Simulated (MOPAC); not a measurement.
**PM6-DH+ (COSMO acetone) run of CHClNOSi (SMILES O=C=N[SiH]Cl)**

Aim: the energy change on altering one bond length of CHClNOSi at PM6-DH+ (COSMO acetone), from 2 runs. 

The results are computed with MOPAC 23.2.5.

3 further runs of the same task are left out: 2 that didn't finish, 1 set aside as unsound or not needed.

## Step 1: The system as given

CHClNOSi has 6 atoms, charge 0, and is taken as a doublet. SMILES: `O=C=N[SiH]Cl`. Geometry: relaxed at GFN2-xTB. This is one conformer, not always the lowest.

Bond lengths: O1–C2 1.156 Å, C2–N3 1.192 Å, N3–Si4 1.717 Å, Si4–Cl5 2.017 Å, Si4–H6 1.447 Å. Angles: O1–C2–N3 175.7°, C2–N3–Si4 153.2°, N3–Si4–Cl5 110.3°, N3–Si4–H6 103.9°, Cl5–Si4–H6 114.1°.

## Step 2: A single-point energy at PM6-DH+ (COSMO acetone)

Input file run.py:

```python
from ase.calculators.mopac import MOPAC
from ase import Atoms

mol = Atoms(
    ['O', 'C', 'N', 'Si', 'Cl', 'H'],
    positions=[
        [-1.028400, 1.893120, 1.729980],
        [-0.629490, 0.996300, 1.119280],
        [-0.288810, 0.024320, 0.518830],
        [0.780090, -0.852120, -0.499060],
        [0.999930, 0.097240, -2.265520],
        [0.166680, -2.158860, -0.603510],
    ],
)
calc = MOPAC(label="job", method="PM6-DH+", task="1SCF GRADIENTS EPS=20.5 RHF THREADS=1 AUX(PRECISION=6) DOUBLET")
mol.calc = calc
e = mol.get_potential_energy()
print("energy / eV: %.6f" % e)
print("forces (eV/A):")
for sym, f in zip(mol.get_chemical_symbols(), mol.get_forces()):
    print(f"{sym:2s} {f[0]:10.5f} {f[1]:10.5f} {f[2]:10.5f}")
print("dipole (e A):", mol.get_dipole_moment().round(4))
```

On the command line:

```bash
$ export ASE_MOPAC_COMMAND="mopac PREFIX.mop > /dev/null 2>&1"
$ python run.py
```

Output:

```text
energy / eV: -1.963895
forces (eV/A):
O    -0.82731    1.92662    1.28600
C    -0.41767    0.73217    0.57763
N     1.14258   -2.09695   -1.20026
Si   -0.36955   -0.30493   -0.22286
Cl    0.30283    0.17138   -0.46052
H     0.16912   -0.42828    0.02000
dipole (e A): [ 0.2255 -0.492  -0.0044]
```

The calculator wrote job.mop:

```
PM6-DH+ 1SCF GRADIENTS EPS=20.5 RHF THREADS=1 AUX(PRECISION=6) DOUBLET DISP RELSCF=0.0001 
Title: ASE calculation

 O  -1.0284 1 1.89312 1 1.72998 1
 C  -0.62949 1 0.9963 1 1.11928 1
 N  -0.28881 1 0.02432 1 0.51883 1
 Si 0.78009 1 -0.85212 1 -0.49906 1
 Cl 0.99993 1 0.09724 1 -2.26552 1
 H  0.16668 1 -2.15886 1 -0.60351 1
```

Wall time 0.28 s (1 thread of Intel Xeon Platinum 8259CL at 2.50GHz (Skylake/Cascade Lake), shared host).

## Step 3: The distorted shape

Input file calc.py:

```python
from ase.calculators.mopac import MOPAC
from ase import Atoms

atoms = Atoms(
    ['O', 'C', 'N', 'Si', 'Cl', 'H'],
    positions=[
        [-1.050366, 1.798262, 1.906481],
        [-0.651456, 0.901442, 1.295781],
        [-0.310776, -0.070538, 0.695331],
        [0.758124, -0.946978, -0.322559],
        [0.999930, 0.097240, -2.265520],
        [0.144714, -2.253718, -0.427009],
    ],
)
mopac = MOPAC(label="job", method="PM6-DH+", task="1SCF GRADIENTS RHF EPS=20.5 THREADS=1 AUX(PRECISION=6) DOUBLET")
atoms.calc = mopac
epot = atoms.get_potential_energy()
print(f"heat of formation: {epot:.6f} eV")
print("forces (eV/A):")
for sym, f in zip(atoms.get_chemical_symbols(), atoms.get_forces()):
    print(f"{sym:2s} {f[0]:10.5f} {f[1]:10.5f} {f[2]:10.5f}")
print("dipole (e A):", atoms.get_dipole_moment().round(4))
```

On the command line:

```bash
$ export ASE_MOPAC_COMMAND="mopac PREFIX.mop > /dev/null 2>&1"
$ python calc.py
```

Output:

```text
heat of formation: -1.887141 eV
forces (eV/A):
O    -0.81335    1.88883    1.29149
C    -0.45573    0.85220    0.57669
N     1.19219   -2.13650   -1.35633
Si   -0.04394    0.43677   -1.42834
Cl   -0.02768   -0.61841    1.03910
H     0.14852   -0.42289   -0.12262
dipole (e A): [ 0.1763 -0.6783  0.3281]
```

The calculator wrote job.mop:

```
PM6-DH+ 1SCF GRADIENTS RHF EPS=20.5 THREADS=1 AUX(PRECISION=6) DOUBLET DISP RELSCF=0.0001 
Title: ASE calculation

 O  -1.050366 1 1.798262 1 1.906481 1
 C  -0.651456 1 0.901442 1 1.295781 1
 N  -0.310776 1 -0.070538 1 0.695331 1
 Si 0.758124 1 -0.946978 1 -0.322559 1
 Cl 0.99993 1 0.09724 1 -2.26552 1
 H  0.144714 1 -2.253718 1 -0.427009 1
```

It took 0.28 s on 1 thread of Intel Xeon Platinum 8259CL at 2.50GHz (Skylake/Cascade Lake), shared host.

## Step 4: Outcome

At PM6-DH+ (COSMO acetone):

```
                                                           quantity           value
                                          first shape: total energy    -34.35785 Eh
                                         first shape: dipole moment          2.60 D
                                     first shape: dispersion energy    -1.37 kJ/mol
             first shape: heat of formation at this unrelaxed shape  -45.3 kcal/mol
                              first shape: largest force on an atom      2.673 eV/Å
                                      distorted shape: total energy    -34.35498 Eh
                                     distorted shape: dipole moment          3.72 D
                                 distorted shape: dispersion energy    -1.50 kJ/mol
         distorted shape: heat of formation at this unrelaxed shape  -43.5 kcal/mol
                          distorted shape: largest force on an atom      2.797 eV/Å
energy change with the Si4–Cl5 bond stretched from 2.017 to 2.219 Å        0.077 eV
```

What this shows: With the Si4–Cl5 bond stretched from 2.017 to 2.219 Å the energy rises by 0.08 eV (7.4 kJ/mol). The first shape isn't relaxed at this level, so the change isn't measured from a minimum. The largest force (first shape) is 2.67 eV/Å: the shape isn't a stationary point for this species at this level.
